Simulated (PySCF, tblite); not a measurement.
# C₂H₁₂GeO₂Si₂: geometry, infrared bands and NMR shifts

What infrared bands and NMR shifts should C₂H₁₂GeO₂Si₂ (`C[SiH2][Si@@H](O)O[CH2][GeH3]`) show?

The runs use tblite 0.8.0 and PySCF 2.14.0, with density-fitted response routines of our own; the level of theory stands in each step. All values are computed, except where a source is named. Atoms are numbered from 0 throughout.

### 1 Starting geometry

19 atoms, charge 0, multiplicity 1; geometry from: force field or distance geometry start.

Bonds of the start (Å): C0–Si1 1.87, Si1–Si2 2.23, Si2–O3 1.73, Si2–O4 1.68, O4–C5 1.37, C5–Ge6 1.97, C0–H7 1.11, C0–H8 1.10, C0–H9 1.14, Si1–H10 1.45, Si1–H11 1.49, Si2–H12 1.49, O3–H13 1.02, C5–H14 1.10, C5–H15 1.11, Ge6–H16 1.55, Ge6–H17 1.54, Ge6–H18 1.57.

### 2 Optimising the geometry with GFN2-xTB

What the job is given:

```
{"job": {"kind": "relax", "xc": "GFN2-xTB", "basis": "xTB"}, "charge": 0, "multiplicity": 1}
C     -2.627200     1.088400     0.369500
Si    -1.929200    -0.196200    -0.800800
Si    -0.365500    -1.473200     0.149100
O     -0.288800    -2.951200    -0.750500
O      1.192400    -0.836600     0.123400
C      1.304500     0.506900    -0.118600
Ge     3.236400     0.896300    -0.086400
H     -2.808500     2.018200    -0.203800
H     -2.032600     1.233600     1.277700
H     -3.658600     0.743100     0.710200
H     -1.485300     0.484100    -2.005600
H     -3.093900    -1.054000    -1.163200
H     -0.823900    -1.878800     1.505400
H      0.424700    -3.479200    -0.252700
H      0.735600     1.182500     0.543400
H      1.009000     0.720100    -1.167900
H      3.507800     1.696100     1.217500
H      3.641800     1.752000    -1.295700
H      4.051600    -0.442900    -0.083400
```

Started as:

```sh
OMP_NUM_THREADS=1 python probes_run.py task.json out
```

This one command runs all jobs of the session in turn.

Log:

```text
step      E/eV     max force
  0    -651.81724    3.321
  1    -652.21728    1.473
  2    -652.33524    0.845
  3    -652.38420    0.813
  4    -652.45209    0.504
  5    -652.46768    0.447
  6    -652.50881    0.324
  7    -652.52108    0.309
  8    -652.54019    0.284
  9    -652.54789    0.181
 10    -652.55553    0.214
 11    -652.56176    0.207
 12    -652.56727    0.153
 13    -652.57069    0.141
 14    -652.57332    0.157
 15    -652.57634    0.155
 16    -652.58024    0.154
 17    -652.58400    0.144
 18    -652.58664    0.144
 19    -652.58862    0.153
 20    -652.59069    0.134
 21    -652.59280    0.103
 22    -652.59458    0.099
 23    -652.59584    0.076
 24    -652.59685    0.086
 25    -652.59798    0.091
 26    -652.59938    0.088
 27    -652.60096    0.091
 28    -652.60261    0.099
 29    -652.60427    0.119
 30    -652.60594    0.121
 31    -652.60754    0.106
 32    -652.60923    0.095
 33    -652.61084    0.112
 34    -652.61295    0.129
 35    -652.61542    0.117
 36    -652.61810    0.111
 37    -652.62043    0.119
 38    -652.62241    0.117
 39    -652.62417    0.228
 40    -652.62669    0.141
 41    -652.63061    0.093
 42    -652.63236    0.094
 43    -652.63410    0.083
 44    -652.63540    0.108
 45    -652.63715    0.107
 46    -652.63855    0.089
 47    -652.63946    0.075
 48    -652.64021    0.067
 49    -652.64095    0.076
 50    -652.64237    0.103
 51    -652.64342    0.099
 52    -652.64449    0.062
 53    -652.64526    0.067
 54    -652.64617    0.077
 55    -652.64750    0.123
 56    -652.64952    0.143
 57    -652.65158    0.103
 58    -652.65301    0.074
 59    -652.65396    0.067
 60    -652.65483    0.081
 61    -652.65591    0.092
 62    -652.65735    0.110
 63    -652.65913    0.123
 64    -652.66150    0.131
 65    -652.66375    0.149
 66    -652.66695    0.172
 67    -652.66796    0.211
 68    -652.67215    0.095
 69    -652.67396    0.174
 70    -652.67608    0.094
 71    -652.67775    0.097
 72    -652.68088    0.120
 73    -652.68390    0.113
 74    -652.68589    0.117
 75    -652.68764    0.139
 76    -652.68834    0.136
 77    -652.68950    0.078
 78    -652.69081    0.094
 79    -652.69191    0.133
 80    -652.69350    0.165
 81    -652.69491    0.162
 82    -652.69621    0.098
 83    -652.69706    0.087
 84    -652.69791    0.056
 85    -652.69853    0.075
 86    -652.69932    0.100
 87    -652.69994    0.094
 88    -652.70109    0.064
 89    -652.70196    0.058
 90    -652.70258    0.048
 91    -652.70286    0.059
 92    -652.70321    0.049
 93    -652.70363    0.041
 94    -652.70485    0.043
 95    -652.70565    0.061
 96    -652.70661    0.071
 97    -652.70737    0.068
 98    -652.70792    0.061
 99    -652.70861    0.064
100    -652.70940    0.064
101    -652.71059    0.062
102    -652.71139    0.071
103    -652.71255    0.065
104    -652.71371    0.091
105    -652.71454    0.146
106    -652.71559    0.087
107    -652.71664    0.059
108    -652.71726    0.048
109    -652.71812    0.058
110    -652.71857    0.061
111    -652.71959    0.062
112    -652.72034    0.065
113    -652.72098    0.058
114    -652.72144    0.073
115    -652.72175    0.051
116    -652.72202    0.039
117    -652.72226    0.047
118    -652.72264    0.066
119    -652.72334    0.091
120    -652.72451    0.100
121    -652.72591    0.089
122    -652.72701    0.066
123    -652.72776    0.062
124    -652.72842    0.058
125    -652.72944    0.082
126    -652.73101    0.105
127    -652.73250    0.095
128    -652.73453    0.138
129    -652.73626    0.079
130    -652.73730    0.138
131    -652.73823    0.054
132    -652.73884    0.047
133    -652.73973    0.079
134    -652.74021    0.063
135    -652.74085    0.058
136    -652.74132    0.029
137    -652.74146    0.033
138    -652.74160    0.026
139    -652.74171    0.023
140    -652.74179    0.022
141    -652.74189    0.022
142    -652.74200    0.035
143    -652.74216    0.045
144    -652.74236    0.046
145    -652.74258    0.037
146    -652.74280    0.046
147    -652.74299    0.040
148    -652.74319    0.041
149    -652.74338    0.028
150    -652.74354    0.023
151    -652.74364    0.024
152    -652.74371    0.025
153    -652.74379    0.021
154    -652.74390    0.024
155    -652.74403    0.020
156    -652.74413    0.016
157    -652.74418    0.014
158    -652.74421    0.013
159    -652.74424    0.014
160    -652.74428    0.013
161    -652.74434    0.017
162    -652.74443    0.025
163    -652.74454    0.027
164    -652.74466    0.022
165    -652.74477    0.018
166    -652.74486    0.017
167    -652.74496    0.021
168    -652.74506    0.025
169    -652.74517    0.024
170    -652.74530    0.025
171    -652.74545    0.032
172    -652.74566    0.029
173    -652.74588    0.037
174    -652.74607    0.028
175    -652.74623    0.028
176    -652.74639    0.026
177    -652.74659    0.029
178    -652.74680    0.028
179    -652.74697    0.031
180    -652.74715    0.031
181    -652.74734    0.031
182    -652.74761    0.031
183    -652.74780    0.033
184    -652.74804    0.031
185    -652.74825    0.026
186    -652.74845    0.028
187    -652.74859    0.040
188    -652.74878    0.040
189    -652.74898    0.037
190    -652.74927    0.031
191    -652.74946    0.036
192    -652.74975    0.038
193    -652.75004    0.039
194    -652.75030    0.036
195    -652.75042    0.028
196    -652.75054    0.019
197    -652.75062    0.018
198    -652.75074    0.022
199    -652.75088    0.027
200    -652.75102    0.024
201    -652.75115    0.024
202    -652.75128    0.027
203    -652.75146    0.026
204    -652.75166    0.033
205    -652.75177    0.043
206    -652.75192    0.024
207    -652.75201    0.022
208    -652.75213    0.023
209    -652.75223    0.027
210    -652.75240    0.038
211    -652.75259    0.037
212    -652.75279    0.040
213    -652.75299    0.036
214    -652.75320    0.051
215    -652.75339    0.046
216    -652.75360    0.032
217    -652.75374    0.025
218    -652.75385    0.020
219    -652.75392    0.018
220    -652.75398    0.020
221    -652.75404    0.016
222    -652.75410    0.023
223    -652.75415    0.018
224    -652.75420    0.018
225    -652.75426    0.018
226    -652.75433    0.027
227    -652.75443    0.025
228    -652.75453    0.020
229    -652.75462    0.022
230    -652.75470    0.019
231    -652.75478    0.024
232    -652.75486    0.023
233    -652.75492    0.020
234    -652.75497    0.015
235    -652.75501    0.012
236    -652.75504    0.011
237    -652.75506    0.011
238    -652.75508    0.014
239    -652.75511    0.015
240    -652.75513    0.012
241    -652.75515    0.009
```

Relaxation path: (not every step is listed)

| step | energy from step 0 (eV) | largest force (eV/Å) |
| --- | --- | --- |
| 0 | 0.0000 | 3.3212 |
| 1 | -0.4000 | 1.4734 |
| 2 | -0.5180 | 0.8452 |
| 3 | -0.5670 | 0.8131 |
| 4 | -0.6349 | 0.5045 |
| 5 | -0.6504 | 0.4465 |
| 6 | -0.6916 | 0.3239 |
| 7 | -0.7038 | 0.3094 |
| 8 | -0.7230 | 0.2840 |
| 30 | -0.7887 | 0.1214 |
| 52 | -0.8273 | 0.0616 |
| 74 | -0.8687 | 0.1166 |
| 96 | -0.8894 | 0.0712 |
| 118 | -0.9054 | 0.0657 |
| 140 | -0.9246 | 0.0217 |
| 162 | -0.9272 | 0.0248 |
| 184 | -0.9308 | 0.0314 |
| 206 | -0.9347 | 0.0237 |
| 228 | -0.9373 | 0.0204 |
| 236 | -0.9378 | 0.0110 |
| 237 | -0.9378 | 0.0112 |
| 238 | -0.9378 | 0.0144 |
| 239 | -0.9379 | 0.0146 |
| 240 | -0.9379 | 0.0116 |
| 241 | -0.9379 | 0.0088 |

Close pairs (by a distance rule), those that changed most:

| bond | before (Å) | after (Å) | change (Å) |
| --- | --- | --- | --- |
| Si2–O3 | 1.732 | 1.622 | -0.110 |
| Ge6–H18 | 1.568 | 1.492 | -0.076 |
| Si1–Si2 | 2.231 | 2.301 | +0.070 |
| O3–H13 | 1.018 | 0.955 | -0.063 |
| Ge6–H16 | 1.554 | 1.493 | -0.061 |
| C0–H9 | 1.140 | 1.087 | -0.053 |
| Si2–O4 | 1.683 | 1.639 | -0.044 |
| Ge6–H17 | 1.536 | 1.498 | -0.038 |

The final coordinates are the input of the step that follows.

### 3 Infrared spectrum with GFN2-xTB

What the job is given:

```
{"job": {"kind": "ir", "xc": "GFN2-xTB", "basis": "xTB"}, "charge": 0, "multiplicity": 1}
C     -2.905023     1.069839    -0.007740
Si    -2.037565    -0.355938    -0.925616
Si    -0.411753    -1.311049     0.393039
O     -0.280328    -2.850412    -0.100138
O      1.079589    -0.694244     0.108071
C      1.444476     0.651639     0.264665
Ge     3.340505     0.714068    -0.282507
H     -3.669184     1.523379    -0.630876
H     -2.208156     1.855137     0.274952
H     -3.389169     0.720830     0.900284
H     -1.516407     0.225344    -2.182097
H     -3.077529    -1.310797    -1.336342
H     -0.584748    -1.279474     1.859389
H      0.553776    -3.308154    -0.022094
H      1.299793     0.965885     1.303844
H      0.806353     1.290800    -0.355696
H      4.131489    -0.205209     0.587957
H      3.945993     2.081795    -0.195276
H      3.468084     0.225810    -1.686145
```

Log:

```text
mode    cm-1     km/mol
  1      15.6      0.26
  2      25.8      0.49
  3      61.1      1.62
  4      85.2      1.16
  5     106.2      1.36
  6     129.6      0.14
  7     137.7      0.02
  8     149.2      1.30
  9     163.7     23.53
 10     222.9      1.39
 11     253.9     47.44
 12     308.1     83.26
 13     402.0     40.12
 14     450.9     27.88
 15     451.1     13.37
 16     487.3     58.86
 17     571.4      0.99
 18     638.3    125.35
 19     646.7    411.63
 20     697.4     47.84
 21     708.2    198.76
 22     743.2     80.42
 23     747.8     62.21
 24     770.3    359.08
 25     774.1    134.58
 26     799.8    179.70
 27     813.6     28.47
 28     824.5    439.00
 29     839.2    181.46
 30     846.8     70.92
 31     869.1     59.47
 32     909.4    170.46
 33    1106.9    188.22
 34    1191.9     23.58
 35    1260.7      6.57
 36    1372.1      7.04
 37    1462.7      0.26
 38    1492.8      0.04
 39    1497.7      0.45
 40    1984.4    179.36
 41    2073.7    434.40
 42    2093.5    247.90
 43    2102.4    311.86
 44    2127.5    538.48
 45    2202.3    321.30
 46    2873.7     60.64
 47    2900.5     39.62
 48    3022.1     35.86
 49    3032.0     23.52
 50    3047.6     20.95
 51    3643.7      9.49
```

The strongest bands and the atoms that carry them (share of the mass-weighted mode):

| cm⁻¹ | km/mol | atoms |
| --- | --- | --- |
| 647 | 411.6 | H10 31 %, H12 26 %, H11 23 % |
| 770 | 359.1 | H16 20 %, H17 15 %, H18 13 %, O4 13 % |
| 824 | 439.0 | H13 46 %, H7 10 % |
| 2074 | 434.4 | H16 43 %, H17 37 %, H18 18 % |
| 2094 | 247.9 | H18 59 %, H16 33 % |
| 2102 | 311.9 | H12 84 % |
| 2128 | 538.5 | H10 88 % |
| 2202 | 321.3 | H11 96 % |

### 4 Nuclear shieldings: PBE0/pcSseg-1

Same as in step 3 but for these lines:

```diff
@@ -1,2 +1,2 @@
-{"job": {"kind": "ir", "xc": "GFN2-xTB", "basis": "xTB"}, "charge": 0, "multiplicity": 1}
+{"job": {"kind": "nmr", "xc": "PBE0", "basis": "pcSseg-1"}, "charge": 0, "multiplicity": 1}
 C     -2.905023     1.069839    -0.007740
```

Method: GIAO PBE0/pcSseg-1 NMR shielding, non-relativistic, gas phase.

Log:

```text
coarse grid: 70624 points
cycle   1  E = -2888.6866291940  dE = -8.610e-02  |g| = 1.262e+00  |ddm| = 3.924e+00
cycle   2  E = -2888.4425647719  dE =  2.441e-01  |g| = 1.667e+00  |ddm| = 2.241e+00
cycle   3  E = -2888.8816383116  dE = -4.391e-01  |g| = 2.190e-01  |ddm| = 1.657e+00
cycle   4  E = -2888.8890252251  dE = -7.387e-03  |g| = 7.374e-02  |ddm| = 2.025e-01
cycle   5  E = -2888.8897012679  dE = -6.760e-04  |g| = 1.649e-02  |ddm| = 5.837e-02
cycle   6  E = -2888.8897431550  dE = -4.189e-05  |g| = 6.123e-03  |ddm| = 1.479e-02
cycle   7  E = -2888.8897487949  dE = -5.640e-06  |g| = 8.202e-04  |ddm| = 5.117e-03
final grid: 146192 points
cycle   8  E = -2888.8897809395  dE =  9.124e-09  |g| = 1.053e-03  |ddm| = 2.642e-03
cycle   9  E = -2888.8897806826  dE =  2.569e-07  |g| = 1.581e-03  |ddm| = 2.367e-03
cycle  10  E = -2888.8897811761  dE = -4.935e-07  |g| = 1.191e-04  |ddm| = 1.349e-03
cycle  11  E = -2888.8897811790  dE = -2.873e-09  |g| = 2.859e-05  |ddm| = 1.151e-04
cycle  12  E = -2888.8897811791  dE = -1.528e-10  |g| = 4.461e-06  |ddm| = 2.450e-05
converged SCF energy = -2888.8897811791

GIAO shielding tensors (ppm)
atom      isotropic    diamagn.    paramagn.     s11        s22        s33       span
  0 C      197.032     253.399     -56.367    190.101    197.196    203.800     13.699
  1 Si     436.005     882.177    -446.172    408.837    422.725    476.453     67.617
  2 Si     350.834     880.309    -529.475    311.873    364.549    376.081     64.208
  3 O      291.332     387.279     -95.947    243.307    284.527    346.163    102.856
  4 O      309.582     400.758     -91.177    279.947    307.002    341.796     61.849
  5 C      135.770     248.954    -113.184    102.531    116.074    188.704     86.173
  6 Ge    1564.851    2753.478   -1188.627   1484.540   1526.449   1683.565    199.025
  7 H       31.357      28.312       3.046     26.433     28.077     39.562     13.129
  8 H       31.787      33.387      -1.600     26.681     30.243     38.437     11.756
  9 H       31.643      30.440       1.203     27.149     28.821     38.958     11.809
 10 H       27.707      31.617      -3.910     24.810     26.307     32.004      7.194
 11 H       27.910      30.052      -2.143     24.125     26.353     33.250      9.125
 12 H       26.141      30.962      -4.821     23.320     23.879     31.224      7.904
 13 H       29.986      31.909      -1.923     21.174     26.191     42.592     21.418
 14 H       27.678      31.472      -3.795     22.556     28.124     32.353      9.797
 15 H       27.715      33.088      -5.373     21.594     29.604     31.948     10.355
 16 H       28.119      28.515      -0.396     21.578     23.392     39.386     17.808
 17 H       27.999      27.869       0.131     21.431     22.333     40.234     18.803
 18 H       28.071      28.818      -0.747     21.497     23.632     39.083     17.586
```

Run time: 99 s. Hardware: 1 thread of Arm Neoverse N1, shared host; peak memory 0.97 GiB.

The references, computed at this level on geometries of the same kind, shield at (ppm): ¹H TMS 31.72, ¹³C TMS 186.9, ²⁹Si TMS 349.2, ¹⁷O H2O 336.1, ⁷³Ge GeMe4 1331. Their shielding less the atom's gives the shift. The references are single molecules in the gas phase, so shifts against H2O, NH3, PH3, H3PO4 or CFCl3 are not on the usual liquid scales and can be off by tens of ppm. Atoms listed in one row are averaged.

| atoms | environment | σ (ppm) | δ (ppm) |
| --- | --- | --- | --- |
| C5 | sp3 CH2 bonded to Ge and O | 135.8 | 51.2 |
| C0 | methyl carbon bonded to Si | 197.0 | -10.1 |
| H12 | hydrogen on a silicon bonded to 2 O, Si | 26.14 | 5.58 |
| H14 | hydrogen on an sp3 CH2 bonded to Ge and O | 27.68 | 4.04 |
| H10 | hydrogen on a silicon bonded to C, Si | 27.71 | 4.01 |
| H15 | hydrogen on an sp3 CH2 bonded to Ge and O | 27.72 | 4.00 |
| H11 | hydrogen on a silicon bonded to C, Si | 27.91 | 3.81 |
| H16, H17, H18 | hydrogen on a germanium bonded to C | 28.06 | 3.65 |
| H13 | hydrogen on an oxygen bonded to Si | 29.99 | 1.73 |
| H7, H8, H9 | hydrogen on a methyl carbon bonded to Si | 31.60 | 0.12 |
| Si2 | silicon bonded to 2 O, Si, H | 350.8 | -1.7 |
| Si1 | silicon bonded to C, Si, 2 H | 436.0 | -86.8 |
| O3 | oxygen bonded to Si, H | 291.3 | 44.7 |
| O4 | oxygen bonded to C, Si | 309.6 | 26.5 |
| Ge6 | germanium bonded to C, 3 H | 1565 | -234 |

The run also stored atomic charges by several schemes (e):

| atoms | Mulliken | IAO | Hirshfeld | ESP fit |
| --- | --- | --- | --- | --- |
| C0 | -0.62 | -0.70 | -0.21 | -0.52 |
| Si1 | 0.19 | 0.40 | 0.25 | 0.34 |
| Si2 | 0.90 | 1.10 | 0.38 | 0.73 |
| O3 | -0.55 | -0.80 | -0.31 | -0.76 |
| O4 | -0.65 | -0.65 | -0.23 | -0.43 |
| C5 | -0.21 | -0.29 | -0.07 | -0.09 |
| Ge6 | 0.27 | 0.50 | 0.30 | 0.25 |

Mayer bond orders: C0–Si1 0.93, Si1–Si2 0.87, Si2–O3 1.06, Si2–O4 0.92, O4–C5 0.86, C5–Ge6 0.91.

Orbitals, density, ELF and potential are computed afterwards from the orbital file.

Frontier orbitals at PBE0/pcSseg-1, with the share of their density that lies nearest to each atom:

| orbital | energy (eV) | lies on |
| --- | --- | --- |
| HOMO | -7.62 | O4 23 %; Si1 19 %; H12 16 % |
| LUMO | -0.21 | Si2 18 %; Si1 13 %; H11 11 % |

ELF in a plane through or near 7 of the atoms.

Values, 10 rows by 14 columns:
```
0.00 0.00 0.00 0.00 0.00 0.00 0.00 0.00 0.00 0.00 0.00 0.00 0.00 0.00
0.00 0.00 0.00 0.00 0.00 0.00 0.06 0.02 0.02 0.00 0.00 0.00 0.00 0.00
0.00 0.00 0.00 0.00 0.00 0.02 0.95 0.78 0.79 0.01 0.00 0.00 0.00 0.00
0.00 0.00 0.01 0.03 0.00 0.14 0.06 0.84 0.25 0.04 0.32 0.05 0.00 0.00
0.00 0.04 0.92 0.79 0.02 0.80 0.75 0.09 0.97 0.38 0.60 0.08 0.00 0.00
0.00 0.03 0.46 0.56 0.20 0.67 0.44 0.02 0.39 0.83 0.62 0.05 0.00 0.00
0.00 0.05 0.94 0.78 0.37 0.44 1.00 0.25 0.10 0.75 0.95 0.96 0.02 0.00
0.00 0.01 0.97 0.99 0.15 0.00 0.03 0.00 0.09 0.41 0.14 0.21 0.00 0.00
0.00 0.00 0.00 0.00 0.00 0.00 0.00 0.00 0.00 0.00 0.00 0.00 0.00 0.00
0.00 0.00 0.00 0.00 0.00 0.00 0.00 0.00 0.00 0.00 0.00 0.00 0.00 0.00
```
The map spans 13.5 Å across and 11.8 Å up, centred on the molecule. Atoms in the plane (x, y in Å): O3 (0.4, 2.8), O4 (-1.1, 0.7), Ge6 (-3.4, -0.6), H7 (3.6, -1.7), H13 (-0.5, 3.3), H15 (-0.8, -1.3), H17 (-4.0, -2.0).

log10 of the density (e/Å³) in the same plane.

Ten even steps from ' ' (-4.0) to '@' (1.6):
```
                                                        
                                                        
                      ..::------::..                    
                    ..--==++++++==--..                  
                    ::==**######++==::..                
                  ..::==**##@@%%**==--::::....          
      ..::::::::::--====++**##**++======----::..        
    ..::----------==++************++++++====--::        
  ..::--==++++++==++**%%%%************++++==--::..      
  ..::==++******++++**####**************++==--::..      
  ..::==++**@@@@##**####**++==++++****##**++==--..      
  ..::--++**%%@@##**######++======**######**++--::      
  ..::==++**##****++++**##++==--==****######++==::      
  ..::--++******======++++==----==++********++--::      
    ..--====++==--::::::::::..::--==========--::        
      ..::----::::....          ..::::::::::..          
        ........                                        
                                                        
                                                        
                                                        
```
The map spans 13.5 Å across and 11.8 Å up, centred on the molecule. Atoms in the plane (x, y in Å): O3 (0.4, 2.8), O4 (-1.1, 0.7), Ge6 (-3.4, -0.6), H7 (3.6, -1.7), H13 (-0.5, 3.3), H15 (-0.8, -1.3), H17 (-4.0, -2.0).

On the surface of density 0.002 e/bohr³ the electrostatic potential runs from -1.33 V near O3 to 1.76 V near H13.

### 5 Results

| quantity | value |
| --- | --- |
| strongest single infrared mode (GFN2-xTB) | 2128 cm⁻¹, 538 km/mol |
| zero-point energy (GFN2-xTB) | 80.3 kcal/mol |
| ¹³C shifts against TMS (PBE0/pcSseg-1) | 51.2, -10.1 ppm |
| ¹H shifts against TMS (PBE0/pcSseg-1, means over atoms taken as alike) | 5.58, 4.04, 4.01, 4.00, 3.81, 3.65, 1.73, 0.12 ppm |
| ²⁹Si shifts against TMS (PBE0/pcSseg-1) | -1.7, -86.8 ppm |
| ¹⁷O shifts against H2O (PBE0/pcSseg-1) | 44.7, 26.5 ppm |
| ⁷³Ge shifts against GeMe4 (PBE0/pcSseg-1) | -234 ppm |
| surface potential, least and greatest | -1.33 V and 1.76 V |

What this shows: Over 241 steps the energy fell by 0.938 eV; of the close pairs, Si2–O3 changed most, 1.732 to 1.622 Å. All 51 modes are real, so the xTB geometry is a minimum. The strongest single mode, at 2128 cm⁻¹, moves mainly H10. GFN2-xTB is a fitted tight-binding method: band positions and strengths are rough. Its intensities can rank the bands wrongly. At PBE0/pcSseg-1: The widest tensor belongs to Ge6: span 199 ppm, with a paramagnetic part of -1189 ppm. Spin-orbit coupling is left out, which matters for shieldings and couplings at and beside the heavy atoms.
